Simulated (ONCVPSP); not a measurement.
**Sb, ONCV: a sweep of the debl of the d channel**

Aim: generate and test one potential in full, then change the debl of the d channel and see what happens to hardness, ghosts and transferability.

Method: ONCVPSP 4.0.1, PBE, scalar-relativistic.

5 further runs of the same task are left out: 3 that didn't finish, 2 set aside as unsound or not needed.

**1. Starting point**

The settings as typed:

```json
{"element": "antimony (Sb, Z = 51)", "type": "optimised norm-conserving Vanderbilt (ONCV)", "frozen core": "[Ar] 3d10", "valence charge": "23", "reference configuration": "4s2 4p6 4d10 5s2 5p1 (charge +2)", "partial waves": "4s+5s: rc 1.10 bohr, ncon 4, nbas 8, qcut 10.9 1/bohr, 3 projectors, debl 3 Ha; 4p+5p: rc 1.55 bohr, ncon 3, nbas 8, qcut 9.1 1/bohr, 2 projectors; 4d: rc 1.35 bohr, ncon 4, nbas 9, qcut 10.7 1/bohr, 3 projectors, debl 0.35 Ha; f scattering state at 0.18 Ha: rc 1.70 bohr, ncon 4, nbas 9, qcut 6.5 1/bohr, 2 projectors, debl 0.4 Ha", "local potential": "polynomial inside 0.90 bohr (lpopt 5, dvloc0 6 Ha)", "core correction": "not asked for"}
```

The nodes and maxima of the atom's own shells, from an earlier all-electron run, set the scale for the radii.

All-electron outer shells of the reference configuration (PBE, scalar-relativistic, ld1.x):

```
shell  level (eV)  outermost node (bohr)  outermost maximum (bohr)
   3p     -768.93                   0.13                      0.29
   3d     -534.40                      –                      0.24
   4s     -167.28                   0.39                      0.73
   4p     -120.22                   0.39                      0.76
   4d      -51.86                   0.38                      0.84
   5s      -29.42                   0.95                      1.83
   5p      -20.08                   1.03                      2.16
```

**2. Generation of the first potential**

Sb.dat reads:

```
# ATOM AND REFERENCE CONFIGURATION
# atsym  z   nc   nv     iexc    psfile
  Sb 51.00    6    5        4      upf
#
#   n    l    f
    1    0    2.00
    2    0    2.00
    2    1    6.00
    3    0    2.00
    3    1    6.00
    3    2   10.00
    4    0    2.00
    4    1    6.00
    4    2   10.00
    5    0    2.00
    5    1    1.00
#
# PSEUDOPOTENTIAL AND OPTIMIZATION
# lmax
    3
#
#   l,   rc,      ep,       ncon, nbas, qcut
    0    1.10    0.00    4    8   10.90
    1    1.55    0.00    3    8    9.10
    2    1.35    0.00    4    9   10.70
    3    1.70    0.18    4    9    6.50
#
# LOCAL POTENTIAL
# lloc, lpopt,  rc(5),   dvloc0
    4    5    0.90    6.00
#
# VANDERBILT-KLEINMAN-BYLANDER PROJECTORs
# l, nproj, debl
    0    3    3.00
    1    2    0.30
    2    3    0.35
    3    2    0.40
#
# MODEL CORE CHARGE
# icmod, fcfact, rcfact
    0    0.00    0.00
#
# LOG DERIVATIVE ANALYSIS
# epsh1, epsh2, depsh
   -8.00    5.00    0.04
#
# OUTPUT GRID
# rlmax, drl
    6.00    0.01
#
# TEST CONFIGURATIONS
# ncnf
    4
# nvcnf
#   n    l    f
    5
    4    0    2.00
    4    1    6.00
    4    2   10.00
    5    0    2.00
    5    1    3.00
#
    5
    4    0    2.00
    4    1    6.00
    4    2   10.00
    5    0    2.00
    5    1    2.00
#
    5
    4    0    2.00
    4    1    6.00
    4    2   10.00
    5    0    2.00
    5    1    0.00
#
    5
    4    0    1.00
    4    1    6.00
    4    2   10.00
    5    0    2.00
    5    1    3.00
#
```

The run is started by

```sh
$ oncvpsp.x < Sb.dat > Sb.out
```

The output, Sb.out (without the consistency checks and plot data):

```text
ONCVPSP  (Optimized Norm-Conservinng Vanderbilt PSeudopotential)
scalar-relativistic version 4.0.1

#   n    l    f        energy (Ha)
    1    0    2.00    -1.1144050E+03
    2    0    2.00    -1.7015760E+02
    2    1    6.00    -1.5282528E+02
    3    0    2.00    -3.3907197E+01
    3    1    6.00    -2.8257694E+01
    3    2   10.00    -1.9638844E+01
    4    0    2.00    -6.1472927E+00
    4    1    6.00    -4.4179868E+00
    4    2   10.00    -1.9057627E+00
    5    0    2.00    -1.0810536E+00
    5    1    1.00    -7.3798249E-01

Reference configufation results
  iterations    21
  all-electron total energy (Ha)   -6.48055833D+03

Begin loop to  construct optimized pseudo wave functions
and semi-local pseudopoentials for all angular momenta

   Wellstate for l =  0  n =  7
     eigenvalue =   1.9189
     asymptotic potential =   2.4189
     half-point radius =  3.0007

Calculating optimized projector #   1

 for l=   0

    Fraction of norm inside rc  0.876610
    Optimizing pswf for qcut=  10.92 a_B^-1,  ecut=  59.59 Ha
    Residual kinetic energy error=  1.56D-05 Ha

    Energy error per electron        Cutoff
         Ha          eV             Ha
         0.01000     0.27211       39.28
         0.00100     0.02721       47.57
         0.00010     0.00272       54.14
         0.00001     0.00027       70.59

Calculating optimized projector #   2

 for l=   0

    Fraction of norm inside rc  0.060777
    Optimizing pswf for qcut=  10.92 a_B^-1,  ecut=  59.59 Ha
    Residual kinetic energy error=  1.15D-05 Ha

    Energy error per electron        Cutoff
         Ha          eV             Ha
         0.01000     0.27211       34.82
         0.00100     0.02721       45.26
         0.00010     0.00272       53.04
         0.00001     0.00027       60.21

Calculating optimized projector #   3

 for l=   0

    Fraction of norm inside rc  0.021061
    Optimizing pswf for qcut=  10.92 a_B^-1,  ecut=  59.59 Ha
    Residual kinetic energy error=  9.71D-06 Ha

    Energy error per electron        Cutoff
         Ha          eV             Ha
         0.01000     0.27211       31.91
         0.00100     0.02721       43.55
         0.00010     0.00272       52.24
         0.00001     0.00027       59.58

Calculating optimized projector #   1

 for l=   1

    Fraction of norm inside rc  0.976098
    Optimizing pswf for qcut=   9.09 a_B^-1,  ecut=  41.29 Ha
    Residual kinetic energy error=  4.76D-08 Ha

    Energy error per electron        Cutoff
         Ha          eV             Ha
         0.01000     0.27211       21.08
         0.00100     0.02721       26.47
         0.00010     0.00272       30.99
         0.00001     0.00027       34.62

Calculating optimized projector #   2

 for l=   1

    Fraction of norm inside rc  0.105694
    Optimizing pswf for qcut=   9.09 a_B^-1,  ecut=  41.29 Ha
    Residual kinetic energy error=  4.33D-08 Ha

    Energy error per electron        Cutoff
         Ha          eV             Ha
         0.01000     0.27211       17.10
         0.00100     0.02721       22.74
         0.00010     0.00272       27.65
         0.00001     0.00027       31.63

WARNING wellstate: negative energy specified for n= 5 l=  2
WARNING scattering state with energy  0.25000000
WARNING will be used for the first projector

   Wellstate for l =  2  n =  6
     eigenvalue =   0.2500
     asymptotic potential =   0.7500
     half-point radius =  5.4466

   Wellstate for l =  2  n =  6
     eigenvalue =   0.6000
     asymptotic potential =   1.1000
     half-point radius =  4.1053

Calculating optimized projector #   1

 for l=   2

    Fraction of norm inside rc  0.811680
    Optimizing pswf for qcut=  10.71 a_B^-1,  ecut=  57.31 Ha
    Residual kinetic energy error=  3.40D-06 Ha

    Energy error per electron        Cutoff
         Ha          eV             Ha
         0.01000     0.27211       35.32
         0.00100     0.02721       43.16
         0.00010     0.00272       49.51
         0.00001     0.00027       54.54

Calculating optimized projector #   2

 for l=   2

    Fraction of norm inside rc  0.030148
    Optimizing pswf for qcut=  10.71 a_B^-1,  ecut=  57.31 Ha
    Residual kinetic energy error=  7.98D-07 Ha

    Energy error per electron        Cutoff
         Ha          eV             Ha
         0.01000     0.27211       26.39
         0.00100     0.02721       36.61
         0.00010     0.00272       44.97
         0.00001     0.00027       51.29

Calculating optimized projector #   3

 for l=   2

    Fraction of norm inside rc  0.036171
    Optimizing pswf for qcut=  10.71 a_B^-1,  ecut=  57.31 Ha
    Residual kinetic energy error=  1.22D-06 Ha

    Energy error per electron        Cutoff
         Ha          eV             Ha
         0.01000     0.27211       27.97
         0.00100     0.02721       37.92
         0.00010     0.00272       46.03
         0.00001     0.00027       52.30

   Wellstate for l =  3  n =  5
     eigenvalue =   0.1800
     asymptotic potential =   0.6800
     half-point radius =  7.4832

   Wellstate for l =  3  n =  5
     eigenvalue =   0.5800
     asymptotic potential =   1.0800
     half-point radius =  4.3082

Calculating optimized projector #   1

 for l=   3

    Fraction of norm inside rc  0.127441
    Optimizing pswf for qcut=   6.49 a_B^-1,  ecut=  21.05 Ha
    Residual kinetic energy error=  2.88D-03 Ha

    Energy error per electron        Cutoff
         Ha          eV             Ha
         0.01000     0.27211       17.78
         0.00100     0.02721       35.76
         0.00010     0.00272      113.87
         0.00001     0.00027      135.82

Calculating optimized projector #   2

 for l=   3

    Fraction of norm inside rc  0.263329
    Optimizing pswf for qcut=   6.49 a_B^-1,  ecut=  21.05 Ha
    Residual kinetic energy error=  1.08D-02 Ha

    Energy error per electron        Cutoff
         Ha          eV             Ha
         0.01000     0.27211       21.35
         0.00100     0.02721       39.28
         0.00010     0.00272      138.38
         0.00001     0.00027      162.90

Construct Vanderbilt / Kleinmman-Bylander projectors

B matrix Hermiticity error, ll=   0
   1   2    1.1734E-03
   1   3    1.0769E-03
   2   3   -1.6053E-04

  Orthonormal projector coefficients  3.0390E+01  3.6494E+00  8.0057E-01

B matrix Hermiticity error, ll=   1
   1   2    6.0682E-04

  Orthonormal projector coefficients  7.3186E+00  1.0632E+00

B matrix Hermiticity error, ll=   2
   1   2   -2.1717E-04
   1   3   -2.8000E-04
   2   3   -1.0611E-05

  Orthonormal projector coefficients  4.3818E+01 -4.6603E+00  9.3456E-01

B matrix Hermiticity error, ll=   3
   1   2   -1.8540E-05

  Orthonormal projector coefficients -2.1087E+01 -4.4773E+00

Pseudoatom total energy -239.070997

Diagnostic tests using Vanderbilt-Kleinman-Bylander pseudopotentials
  1 or more projectors used as specified by nproj input data

   l    rcore       rmatch      e in        delta e   norm test  slope test

   0   1.1012207   1.1346561  -6.1472927   0.0000043   1.0003077   1.0003204
   0   1.1012207   1.1346561  -1.0810536   0.0000363   1.0001319   1.0001065
   0   1.1012207   1.1346561   1.9189464   0.0003097   1.0006896   1.0006896

   1   1.5579633   1.6052665  -4.4179868   0.0000053   1.0002486   1.0002349
   1   1.5579633   1.6052665  -0.7379825   0.0000128   1.0000556   1.0000298

   2   1.3576995   1.3989222  -1.9057627   0.0004837   1.0000328   1.0003406
   2   1.3576995   1.3989222   0.2500000   0.0011816   1.0003853   1.0003853
   2   1.3576995   1.3989222   0.6000000   0.0011993   1.0004608   1.0004608

   3   1.7042250   1.7559690   0.1800000   0.0000147   1.0001079   1.0001079
   3   1.7042250   1.7559690   0.5800000   0.0000106   1.0001559   1.0001559

 Testing for bound ghosts
   n   l    E NL Schr. Eq   E Basis Diag.   E Cutoff

   1   0       -6.147288       -6.147285    288.60
   2   0       -1.081017       -0.948512    288.60

   2   1       -4.417981       -4.417969    125.85
   3   1       -0.737970       -0.708895    125.85

   3   2       -1.905279       -1.905112    301.09

   4   3       -0.170478       -0.000646    169.28

 Testing for highly-localized positive-energy ghosts
       l    <radius>/rc     E Basis Diag.   E Cutoff

       0        0.421691       25.850029    288.60  WARNING - GHOST(+)

       2        0.337890       80.169015    301.09  WARNING - GHOST(+)

Test configuration 0

   n   l     f        eae           eps        diff
   1   0  2.0000-1114.40503870
   2   0  2.0000 -170.15759820
   2   1  6.0000 -152.82527887
   3   0  2.0000  -33.90719696
   3   1  6.0000  -28.25769439
   3   2 10.0000  -19.63884373
   4   0  2.0000   -6.14729266   -6.14728835    4.31D-06
   4   1  6.0000   -4.41798677   -4.41798144    5.33D-06
   4   2 10.0000   -1.90576267   -1.90527895    4.84D-04
   5   0  2.0000   -1.08105357   -1.08101723    3.63D-05
   5   1  1.0000   -0.73798249   -0.73796964    1.28D-05

    Total energies and differences
      AE_ref= -6.48055833D+03  AE_tst= -6.48055833D+03  dif=  0.00D+00
      PS_ref= -2.39070997D+02  PS_tst= -2.39070997D+02  dif=  2.13D-12
      PSP excitation error= -2.13D-12

Test configuration 1

   n   l     f        eae           eps        diff
   1   0  2.0000-1113.71769235
   2   0  2.0000 -169.47480926
   2   1  6.0000 -152.14197159
   3   0  2.0000  -33.22614957
   3   1  6.0000  -27.57660970
   3   2 10.0000  -18.95781436
   4   0  2.0000   -5.46955942   -5.46920809    3.51D-04
   4   1  6.0000   -3.74060781   -3.74023116    3.77D-04
   4   2 10.0000   -1.23138386   -1.23089931    4.85D-04
   5   0  2.0000   -0.47152657   -0.47149774    2.88D-05
   5   1  3.0000   -0.17742736   -0.17741546    1.19D-05

    Total energies and differences
      AE_ref= -6.48055833D+03  AE_tst= -6.48145081D+03  dif= -8.92D-01
      PS_ref= -2.39070997D+02  PS_tst= -2.39963668D+02  dif= -8.93D-01
      PSP excitation error=  1.88D-04

Test configuration 2

   n   l     f        eae           eps        diff
   1   0  2.0000-1114.03413789
   2   0  2.0000 -169.78975401
   2   1  6.0000 -152.45709383
   3   0  2.0000  -33.54052377
   3   1  6.0000  -27.89099726
   3   2 10.0000  -19.27218047
   4   0  2.0000   -5.78291286   -5.78267606    2.37D-04
   4   1  6.0000   -4.05387737   -4.05362216    2.55D-04
   4   2 10.0000   -1.54373569   -1.54324575    4.90D-04
   5   0  2.0000   -0.75847059   -0.75843224    3.83D-05
   5   1  2.0000   -0.44074538   -0.44072582    1.96D-05

    Total energies and differences
      AE_ref= -6.48055833D+03  AE_tst= -6.48114516D+03  dif= -5.87D-01
      PS_ref= -2.39070997D+02  PS_tst= -2.39657956D+02  dif= -5.87D-01
      PSP excitation error=  1.29D-04

Test configuration 3

   n   l     f        eae           eps        diff
   1   0  2.0000-1114.82081685
   2   0  2.0000 -170.56853830
   2   1  6.0000 -153.23674348
   3   0  2.0000  -34.31627465
   3   1  6.0000  -28.66680760
   3   2 10.0000  -20.04791085
   4   0  2.0000   -6.55256835   -6.55294302   -3.75D-04
   4   1  6.0000   -4.82272418   -4.82312601   -4.02D-04
   4   2 10.0000   -2.30697675   -2.30652740    4.49D-04
   5   0  2.0000   -1.42976855   -1.42975840    1.02D-05

    Total energies and differences
      AE_ref= -6.48055833D+03  AE_tst= -6.47966114D+03  dif=  8.97D-01
      PS_ref= -2.39070997D+02  PS_tst= -2.38173583D+02  dif=  8.97D-01
      PSP excitation error= -2.30D-04

Test configuration 4

   n   l     f        eae           eps        diff
   1   0  2.0000-1114.52994504
   2   0  2.0000 -170.24250758
   2   1  6.0000 -152.91230261
   3   0  2.0000  -33.97897477
   3   1  6.0000  -28.32944055
   3   2 10.0000  -19.71078349
   4   0  1.0000   -6.12147512   -6.12195381   -4.79D-04
   4   1  6.0000   -4.37492661   -4.37844739   -3.52D-03
   4   2 10.0000   -1.82073526   -1.81858598    2.15D-03
   5   0  2.0000   -0.84583621   -0.84571564    1.21D-04
   5   1  3.0000   -0.49805154   -0.49819441   -1.43D-04

    Total energies and differences
      AE_ref= -6.48055833D+03  AE_tst= -6.47566456D+03  dif=  4.89D+00
      PS_ref= -2.39070997D+02  PS_tst= -2.34174858D+02  dif=  4.90D+00
      PSP excitation error= -2.37D-03
```

It took 6.3 s on 1 thread, shared host.

The projector energies used in the d channel were -1.906, 0.250, 0.600 Ha; the program set a typed value aside.

Partial waves on a coarse radial grid (AE all-electron, PS pseudo):

```
r (bohr)    4d AE   4d PS    4p AE   4p PS
   0.085  -0.2531  0.0062   0.3739  0.0415
   0.170  -0.5555  0.0464  -0.4126  0.1589
   0.255  -0.4828  0.1410  -0.6843  0.3343
   0.340  -0.1621  0.2911  -0.3479  0.5415
   0.425   0.2216  0.4797   0.1984  0.7512
   0.510   0.5596  0.6777   0.6886  0.9360
   0.595   0.8115  0.8545   1.0252  1.0756
   0.680   0.9725  0.9871   1.2016  1.1579
   0.765   1.0548  1.0649   1.2494  1.1807
   0.850   1.0772  1.0890   1.2095  1.1502
   0.935   1.0570  1.0688   1.1168  1.0776
   1.020   1.0091  1.0177   0.9980  0.9770
   1.105   0.9446  0.9489   0.8711  0.8620
   1.190   0.8716  0.8727   0.7471  0.7442
   1.275   0.7955  0.7956   0.6323  0.6317
   1.360   0.7201  0.7200   0.5295  0.5294
   1.445   0.6475  0.6475   0.4398  0.4397
   1.530   0.5792  0.5792   0.3628  0.3627
   1.615   0.5160  0.5161   0.2977  0.2976
   1.700   0.4581  0.4581   0.2431  0.2431
   1.785   0.4055  0.4056   0.1979  0.1978
   1.870   0.3581  0.3582   0.1605  0.1604
   1.955   0.3156  0.3156   0.1298  0.1298
   2.040   0.2776  0.2776   0.1047  0.1047
   2.125   0.2437  0.2438   0.0843  0.0843
   2.210   0.2137  0.2138   0.0678  0.0678
```

**3. Transferability, from the output's test configurations**

The tests as a table, with energies relative to 4s2 4p6 4d10 5s2 5p1.

| valence configuration | charge | ΔE all-electron (eV) | error AE − PS (meV) |
| --- | --- | --- | --- |
| 4s2 4p6 4d10 5s2 5p3 | 0 | -24.286 | +5.1 |
| 4s2 4p6 4d10 5s2 5p2 | +1 | -15.968 | +3.5 |
| 4s2 4p6 4d10 5s2 5p0 | +3 | 24.414 | -6.3 |
| 4s1 4p6 4d10 5s2 5p3 | +1 | 133.166 | -64 |

**4. Logarithmic derivatives**

Taken from the files of the generation run. The phase is arctan(r·R′/R) of the radial function R, unwrapped, with energies in Ha. A pole is an energy at which the radial function vanishes at the test radius. The pseudo phase is shifted by a multiple of π to meet the all-electron one at the reference energy. Levels narrower than the energy grid can be missing from the poles. The last column is the largest difference on the grid between −0.5 and +0.5 Ha.

| channel | radius (bohr) | reference (Ha) | poles AE | poles PS | window around the reference with phases within 0.05 rad (Ha) | largest difference near zero (rad) |
| --- | --- | --- | --- | --- | --- | --- |
| s | 1.11 | -1.08 | -4.17 | -4.17 | the whole range | 0.000 |
| p | 1.58 | -0.74 | -4.15 | -4.15 | the whole range | 0.001 |
| d | 1.37 | -1.91 | -0.68 | -0.68 | the whole range | 0.000 |
| f | 1.72 | 0.18 | 1.50 | 1.50 | below 2.7 | 0.000 |

Phases (rad) along the scan:

```
E (Ha)    p AE    p PS    d AE    d PS
 -7.96   1.331   1.331   1.306   1.306
 -7.24   1.304   1.304   1.282   1.282
 -6.52   1.262   1.262   1.251   1.251
 -5.80   1.178   1.178   1.207   1.207
 -5.08   0.832   0.832   1.139   1.139
 -4.36  -1.425  -1.425   1.022   1.022
 -3.64  -1.726  -1.726   0.761   0.762
 -2.92  -1.840  -1.840   0.000   0.001
 -2.20  -1.950  -1.950  -1.010  -1.010
 -1.48  -2.113  -2.113  -1.392  -1.391
 -0.76  -2.435  -2.435  -1.558  -1.558
 -0.04  -3.144  -3.144  -1.663  -1.663
  0.68  -3.915  -3.916  -1.754  -1.754
  1.40  -4.277  -4.279  -1.855  -1.855
  2.12  -4.447  -4.448  -1.997  -1.996
  2.84  -4.542  -4.544  -2.249  -2.249
  3.56  -4.605  -4.607  -2.793  -2.792
  4.28  -4.651  -4.654  -3.611  -3.611
  5.00  -4.688  -4.693  -4.102  -4.102
```

**5. Plane-wave cutoff and ghosts**

From the same output: the cutoffs (Ha) at which the residual kinetic energy of the hardest occupied pseudo-wave falls to 1 and 0.1 mHa per electron are 48 Ha and 54 Ha.

The program's own ghost test: no bound ghost flagged; GHOST(+) flagged for s at 703.4 eV, d at 2181.5 eV.

Cutoff (Ha) at which the first wave of each channel reaches a given error (Ha per electron):

```
  error     s     p     d      f
1.0e-02  39.3  21.1  35.3   17.8
3.2e-03  43.7  23.9  39.5   20.8
1.0e-03  47.6  26.5  43.2   35.8
3.2e-04  51.0  28.9  46.5   96.8
1.0e-04  54.1  31.0  49.5  113.9
3.2e-05  57.6  32.8  52.0  121.6
1.0e-05  70.6  34.6  54.5  135.8
```

(Continued in part 2 of 2.)
